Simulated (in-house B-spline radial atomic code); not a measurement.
# Rg³⁶⁺: excited configurations

How much energy does it take to promote electrons of Rg³⁶⁺ to other shells? Each configuration is solved by itself and compared with the reference.

The numbers are computed with in-house B-spline radial atomic code version 1 (Dirac-Hartree-Fock, average of configuration, Fermi nucleus, basis-set limit), except any that are marked as measured or tabulated.

### Step 1. What is computed

```
element       : roentgenium (Z = 111)
charge        : +36
electrons     : 75
configuration : [Xe] 4f14 5d7
Hamiltonian   : Dirac-Coulomb
nucleus       : Fermi, rms radius 6.052 fm
```

Outer shells as boxes (Hund's rule):

[Xe] 4f14 5d7
```
[Xe] core
4f [↑↓][↑↓][↑↓][↑↓][↑↓][↑↓][↑↓]
5d [↑↓][↑↓][↑ ][↑ ][↑ ]
```

The boxes draw the filling by Hund's rule, which heavy ions in jj coupling don't follow; these runs average over all states of the configuration.

The configuration is taken from the isoelectronic series, and need not be the lowest at this charge.

Settings of the run:

```ini
Z = 111
electrons = 75.0
configuration = [Xe] 4f14 5d7
hamiltonian = dirac
method = hf
spin_polarised = False
nucleus = fermi
rms_radius = 6.0522139476378785
mass_number = 282
atomic_mass = 282.169343
speed_of_light = 137.035999084
```

From the earlier run of the reference: total energy -45574.879190 hartree. Levels, eight at most:

| orbital | occupation | energy (eV) | <r> (bohr) |
| --- | --- | --- | --- |
| 4d5/2 | 6 | -2623.67 | 0.2706 |
| 4f5/2 | 6 | -2127.60 | 0.2491 |
| 4f7/2 | 8 | -2092.36 | 0.2541 |
| 5s1/2 | 2 | -1825.94 | 0.4470 |
| 5p1/2 | 2 | -1709.38 | 0.4514 |
| 5p3/2 | 4 | -1476.91 | 0.5155 |
| 5d3/2 | 2.8 | -1302.82 | 0.5288 |
| 5d5/2 | 4.2 | -1265.64 | 0.5458 |

### Step 2. Configuration [Xe] 4f13 5d7 9f1

Settings: those of step 1 with these lines changed.

```diff
@@ -2,3 +2,3 @@
 electrons = 75.0
-configuration = [Xe] 4f14 5d7
+configuration = [Xe] 4f13 5d7 9f1
 hamiltonian = dirac
```

Main fields of the result record, rounded:

```text
{
  "status": "converged",
  "scf [iteration, energy, orbital gradient]": [
    [1, -45272.7964288, 8.9],
    [2, -45482.5161687, 2.78],
    [3, -45504.6759934, 0.954],
    [4, -45507.3263629, 0.323],
    [5, -45507.6327951, 0.103],
    [6, -45507.6712775, 0.00245],
    [7, -45507.671287, 0.000174],
    [8, -45507.671287, 7.18e-06],
    [9, -45507.671287, 1.82e-07]
  ],
  "energy [hartree]": {"total": -45507.671287, "kinetic": 64476.9272177, "nuclear": -122140.267224, "coulomb": 12763.4458381, "exact_exchange": -607.777118359},
  "breit [hartree]": {"gaunt": 85.22739, "retardation": -8.630025, "frequency_dependence": -2.458721},
  "qed [hartree]": {"uehling": -28.95891, "wichmann_kroll": 1.820664},
  "recoil [hartree]": 0.04368222,
  "orbitals [hartree, bohr; first row names the columns]": [
    ["name", "occ", "eps", "<r>"],
    ["1s1/2", 2.0, -6945.9116, 0.0099944],
    ["2s1/2", 2.0, -1449.5637, 0.040984],
    ["2p1/2", 2.0, -1410.4894, 0.031928],
    ["2p3/2", 4.0, -1031.8171, 0.045101],
    ["3s1/2", 2.0, -424.24863, 0.10837],
    ["3p1/2", 2.0, -405.65555, 0.10035],
    ["3p3/2", 4.0, -313.44675, 0.12361],
    ["3d3/2", 4.0, -284.89158, 0.10554],
    ["3d5/2", 6.0, -269.03361, 0.1119],
    ["4s1/2", 2.0, -153.11626, 0.2313],
    ["4p1/2", 2.0, -144.09045, 0.22684],
    ["4p3/2", 4.0, -117.15411, 0.26729],
    ["4d3/2", 4.0, -103.17352, 0.25848],
    ["4d5/2", 6.0, -98.704697, 0.26926],
    ["5s1/2", 2.0, -68.764011, 0.44377],
    ["5p1/2", 2.0, -64.463997, 0.4478],
    ["5p3/2", 4.0, -55.736291, 0.51085],
    ["4f5/2", 5.5714, -80.664794, 0.24726],
    ["4f7/2", 7.4286, -79.351263, 0.2522],
    ["5d3/2", 2.8, -49.307539, 0.52279],
    ["5d5/2", 4.2, -47.901802, 0.53944],
    ["9f5/2", 0.42857, -9.9791399, 2.6276],
    ["9f7/2", 0.57143, -9.9365755, 2.6394]
  ],
  "sum_r [bohr^k]": {"-1": 1101.173, "1": 20.42795, "2": 14.66154},
  "energy_minus_base [hartree]": 67.207903
}
```

Run time: 3.3 s. Hardware: 1 thread, shared host.

energy_minus_base is the energy less that of the reference run.

### Step 3. Run with [Kr] 4d9 4f14 5s2 5p6 5d7 6d1

Settings: those of step 2 with these lines changed.

```diff
@@ -2,3 +2,3 @@
 electrons = 75.0
-configuration = [Xe] 4f13 5d7 9f1
+configuration = [Kr] 4d9 4f14 5s2 5p6 5d7 6d1
 hamiltonian = dirac
```

Main fields:

```text
{
  "status": "converged",
  "scf [iteration, energy, orbital gradient]": [
    [1, -45266.6616353, 8.55],
    [2, -45478.9252608, 3.1],
    [3, -45502.4848583, 1.03],
    [4, -45505.2519987, 0.335],
    [5, -45505.5648833, 0.115],
    [6, -45505.6053534, 0.00292],
    [7, -45505.6053675, 0.000207],
    [8, -45505.6053676, 6.95e-06],
    [9, -45505.6053676, 1.42e-07]
  ],
  "energy [hartree]": {"total": -45505.6053676, "kinetic": 64469.75521, "nuclear": -122188.838963, "coulomb": 12820.4792323, "exact_exchange": -607.000846378},
  "breit [hartree]": {"gaunt": 85.13386, "retardation": -8.615568, "frequency_dependence": -2.457191},
  "qed [hartree]": {"uehling": -28.95959, "wichmann_kroll": 1.820704},
  "recoil [hartree]": 0.04369513,
  "orbitals [hartree, bohr; first row names the columns]": [
    ["name", "occ", "eps", "<r>"],
    ["1s1/2", 2.0, -6945.4783, 0.0099944],
    ["2s1/2", 2.0, -1449.0119, 0.04098],
    ["2p1/2", 2.0, -1409.9767, 0.031925],
    ["2p3/2", 4.0, -1031.2325, 0.045094],
    ["3s1/2", 2.0, -423.37464, 0.10835],
    ["3p1/2", 2.0, -404.80925, 0.10033],
    ["3p3/2", 4.0, -312.5621, 0.12359],
    ["3d3/2", 4.0, -284.04167, 0.10562],
    ["3d5/2", 6.0, -268.16712, 0.112],
    ["4s1/2", 2.0, -152.20822, 0.23138],
    ["4p1/2", 2.0, -143.15383, 0.22692],
    ["4p3/2", 4.0, -116.25683, 0.26748],
    ["4d3/2", 3.6, -102.40843, 0.25822],
    ["4d5/2", 5.4, -97.951981, 0.26896],
    ["4f5/2", 6.0, -79.751739, 0.24761],
    ["4f7/2", 8.0, -78.443836, 0.25256],
    ["5s1/2", 2.0, -68.056426, 0.44421],
    ["5p1/2", 2.0, -63.760324, 0.44827],
    ["5p3/2", 4.0, -55.056471, 0.51152],
    ["5d3/2", 2.8, -48.630068, 0.52402],
    ["5d5/2", 4.2, -47.230028, 0.54082],
    ["6d3/2", 0.4, -29.029649, 0.89835],
    ["6d5/2", 0.6, -28.420498, 0.91881]
  ],
  "sum_r [bohr^k]": {"-1": 1101.61, "1": 18.7073, "2": 7.807449},
  "energy_minus_base [hartree]": 69.2738225
}
```

Wall time 1.3 s (1 thread, shared host).

### Step 4. [Kr] 4d10 4f14 5s2 5p5 5d7 7d1

Settings: those of step 3 with these lines changed.

```diff
@@ -2,3 +2,3 @@
 electrons = 75.0
-configuration = [Kr] 4d9 4f14 5s2 5p6 5d7 6d1
+configuration = [Kr] 4d10 4f14 5s2 5p5 5d7 7d1
 hamiltonian = dirac
```

Main fields:

```text
{
  "status": "converged",
  "scf [iteration, energy, orbital gradient]": [
    [1, -45302.3245389, 9.14],
    [2, -45510.4003116, 2.96],
    [3, -45534.2301553, 0.997],
    [4, -45536.9829442, 0.334],
    [5, -45537.284199, 0.107],
    [6, -45537.3255167, 0.00248],
    [7, -45537.3255287, 0.000157],
    [8, -45537.3255287, 7.06e-06],
    [9, -45537.3255287, 1.75e-07]
  ],
  "energy [hartree]": {"total": -45537.3255287, "kinetic": 64487.7445522, "nuclear": -122277.577367, "coulomb": 12862.8829161, "exact_exchange": -610.375630373},
  "breit [hartree]": {"gaunt": 85.15973, "retardation": -8.618672, "frequency_dependence": -2.451332},
  "qed [hartree]": {"uehling": -28.95135, "wichmann_kroll": 1.820106},
  "recoil [hartree]": 0.04370169,
  "orbitals [hartree, bohr; first row names the columns]": [
    ["name", "occ", "eps", "<r>"],
    ["1s1/2", 2.0, -6944.5715, 0.0099943],
    ["2s1/2", 2.0, -1447.9902, 0.040981],
    ["2p1/2", 2.0, -1408.9609, 0.031925],
    ["2p3/2", 4.0, -1030.2145, 0.045097],
    ["3s1/2", 2.0, -422.51249, 0.10838],
    ["3p1/2", 2.0, -403.92471, 0.10036],
    ["3p3/2", 4.0, -311.73262, 0.12366],
    ["3d3/2", 4.0, -283.18953, 0.10557],
    ["3d5/2", 6.0, -267.33011, 0.11194],
    ["4s1/2", 2.0, -151.71502, 0.23176],
    ["4p1/2", 2.0, -142.68178, 0.22751],
    ["4p3/2", 4.0, -115.9039, 0.26839],
    ["4d3/2", 4.0, -101.93538, 0.25935],
    ["4d5/2", 6.0, -97.505499, 0.27026],
    ["4f5/2", 6.0, -79.293275, 0.24868],
    ["4f7/2", 8.0, -77.996106, 0.25371],
    ["5s1/2", 2.0, -67.861338, 0.44549],
    ["5p1/2", 1.6667, -63.681774, 0.44967],
    ["5p3/2", 3.3333, -55.074701, 0.51297],
    ["5d3/2", 2.8, -48.617266, 0.52608],
    ["5d5/2", 4.2, -47.229101, 0.54271],
    ["7d3/2", 0.4, -19.728641, 1.3437],
    ["7d5/2", 0.6, -19.393274, 1.3679]
  ],
  "sum_r [bohr^k]": {"-1": 1102.409, "1": 18.9859, "2": 8.801042},
  "energy_minus_base [hartree]": 37.5536614
}
```

It took 1.3 s on 1 thread, shared host.

### Step 5. Configuration [Xe] 4f14 5d6 7g1

Settings: those of step 4 with these lines changed.

```diff
@@ -2,3 +2,3 @@
 electrons = 75.0
-configuration = [Kr] 4d10 4f14 5s2 5p5 5d7 7d1
+configuration = [Xe] 4f14 5d6 7g1
 hamiltonian = dirac
```

Main fields:

```text
{
  "status": "converged",
  "scf [iteration, energy, orbital gradient]": [
    [1, -45307.4003085, 8.66],
    [2, -45516.5335702, 2.83],
    [3, -45540.0577822, 0.96],
    [4, -45542.8054918, 0.321],
    [5, -45543.1115368, 0.104],
    [6, -45543.1524729, 0.00271],
    [7, -45543.1524831, 0.000199],
    [8, -45543.1524832, 8.7e-06],
    [9, -45543.1524832, 1.91e-07]
  ],
  "energy [hartree]": {"total": -45543.1524832, "kinetic": 64505.5114157, "nuclear": -122304.004405, "coulomb": 12867.0253426, "exact_exchange": -611.68483605},
  "breit [hartree]": {"gaunt": 85.21325, "retardation": -8.624979, "frequency_dependence": -2.456677},
  "qed [hartree]": {"uehling": -28.95609, "wichmann_kroll": 1.820486},
  "recoil [hartree]": 0.04366723,
  "orbitals [hartree, bohr; first row names the columns]": [
    ["name", "occ", "eps", "<r>"],
    ["1s1/2", 2.0, -6944.407, 0.0099944],
    ["2s1/2", 2.0, -1447.9518, 0.040981],
    ["2p1/2", 2.0, -1408.9084, 0.031926],
    ["2p3/2", 4.0, -1030.1852, 0.045097],
    ["3s1/2", 2.0, -422.47946, 0.10837],
    ["3p1/2", 2.0, -403.89927, 0.10035],
    ["3p3/2", 4.0, -311.69714, 0.12364],
    ["3d3/2", 4.0, -283.15041, 0.10556],
    ["3d5/2", 6.0, -267.28846, 0.11193],
    ["4s1/2", 2.0, -151.66531, 0.23175],
    ["4p1/2", 2.0, -142.63576, 0.22734],
    ["4p3/2", 4.0, -115.86272, 0.26808],
    ["4d3/2", 4.0, -101.86944, 0.25945],
    ["4d5/2", 6.0, -97.438596, 0.27034],
    ["5s1/2", 2.0, -67.94844, 0.44579],
    ["5p1/2", 2.0, -63.639463, 0.45002],
    ["5p3/2", 4.0, -55.024089, 0.51365],
    ["4f5/2", 6.0, -79.23356, 0.24874],
    ["4f7/2", 8.0, -77.935097, 0.25376],
    ["5d3/2", 2.4, -48.668874, 0.52627],
    ["5d5/2", 3.6, -47.288452, 0.543],
    ["7g7/2", 0.44444, -15.311013, 1.5305],
    ["7g9/2", 0.55556, -15.288021, 1.5335]
  ],
  "sum_r [bohr^k]": {"-1": 1102.648, "1": 19.12111, "2": 9.369125},
  "energy_minus_base [hartree]": 31.7267069
}
```

It took 1.5 s on 1 thread, shared host.

### Step 6. [Xe] 4f13 5d7 9g1

Settings: those of step 5 with these lines changed.

```diff
@@ -2,3 +2,3 @@
 electrons = 75.0
-configuration = [Xe] 4f14 5d6 7g1
+configuration = [Xe] 4f13 5d7 9g1
 hamiltonian = dirac
```

Main fields:

```text
{
  "status": "converged",
  "scf [iteration, energy, orbital gradient]": [
    [1, -45271.4028554, 8.91],
    [2, -45481.9170941, 2.78],
    [3, -45503.850122, 0.957],
    [4, -45506.47992, 0.325],
    [5, -45506.7870317, 0.102],
    [6, -45506.8248043, 0.00245],
    [7, -45506.8248137, 0.000183],
    [8, -45506.8248138, 7.83e-06],
    [9, -45506.8248138, 1.94e-07]
  ],
  "energy [hartree]": {"total": -45506.8248138, "kinetic": 64476.0704724, "nuclear": -122137.414302, "coulomb": 12762.2985452, "exact_exchange": -607.779529537},
  "breit [hartree]": {"gaunt": 85.22561, "retardation": -8.629711, "frequency_dependence": -2.458742},
  "qed [hartree]": {"uehling": -28.95895, "wichmann_kroll": 1.820666},
  "recoil [hartree]": 0.04368361,
  "orbitals [hartree, bohr; first row names the columns]": [
    ["name", "occ", "eps", "<r>"],
    ["1s1/2", 2.0, -6945.9377, 0.0099944],
    ["2s1/2", 2.0, -1449.5904, 0.040984],
    ["2p1/2", 2.0, -1410.516, 0.031928],
    ["2p3/2", 4.0, -1031.8438, 0.045101],
    ["3s1/2", 2.0, -424.2708, 0.10837],
    ["3p1/2", 2.0, -405.6784, 0.10035],
    ["3p3/2", 4.0, -313.46677, 0.12361],
    ["3d3/2", 4.0, -284.91357, 0.10554],
    ["3d5/2", 6.0, -269.05496, 0.11189],
    ["4s1/2", 2.0, -153.12699, 0.23129],
    ["4p1/2", 2.0, -144.10157, 0.22683],
    ["4p3/2", 4.0, -117.16393, 0.26729],
    ["4d3/2", 4.0, -103.18405, 0.25847],
    ["4d5/2", 6.0, -98.714964, 0.26925],
    ["5s1/2", 2.0, -68.774117, 0.44378],
    ["5p1/2", 2.0, -64.474172, 0.44781],
    ["5p3/2", 4.0, -55.747392, 0.51086],
    ["4f5/2", 5.5714, -80.676207, 0.24725],
    ["4f7/2", 7.4286, -79.362441, 0.25219],
    ["5d3/2", 2.8, -49.318821, 0.52281],
    ["5d5/2", 4.2, -47.913262, 0.53946],
    ["9g7/2", 0.44444, -9.1144885, 2.7673],
    ["9g9/2", 0.55556, -9.1034303, 2.7711]
  ],
  "sum_r [bohr^k]": {"-1": 1101.147, "1": 20.56302, "2": 15.54926},
  "energy_minus_base [hartree]": 68.0543763
}
```

Run time: 2.7 s. Hardware: 1 thread, shared host.

### Step 7. All configurations in order

| net move | configuration | energy above the reference (eV) | largest <r> (bohr) |
| --- | --- | --- | --- |
| 5d → 7g | [Xe] 4f14 5d6 7g1 | 863.33 | 1.53 |
| 5p → 7d | [Kr] 4d10 4f14 5s2 5p5 5d7 7d1 | 1021.89 | 1.37 |
| 4f → 9f | [Xe] 4f13 5d7 9f1 | 1828.82 | 2.64 |
| 4f → 9g | [Xe] 4f13 5d7 9g1 | 1851.85 | 2.77 |
| 4d → 6d | [Kr] 4d9 4f14 5s2 5p6 5d7 6d1 | 1885.04 | 0.919 |

Quantum defects of the promoted electron, δ = n − ζ/√(−2ε) with ζ = 37 and ε its orbital energy in hartree:

| promotion | δ |
| --- | --- |
| 5d → 7g | 0.311 |
| 5p → 7d | 1.079 |
| 4f → 9f | 0.708 |
| 4f → 9g | 0.331 |
| 4d → 6d | 1.113 |

What this shows: The energies run from 863.33 eV (5d → 7g) to 1885.04 eV (4d → 6d). Koopmans' estimate of the ionisation threshold is 1265.64 eV; 3 configurations exceed it by over 2 % and could autoionise. Two partly filled shells share a symmetry and can mix in the average, which may lower the energy, for: 5p → 7d; 4f → 9f; 4d → 6d. These are averages over configurations, without correlation, not spectroscopic levels.
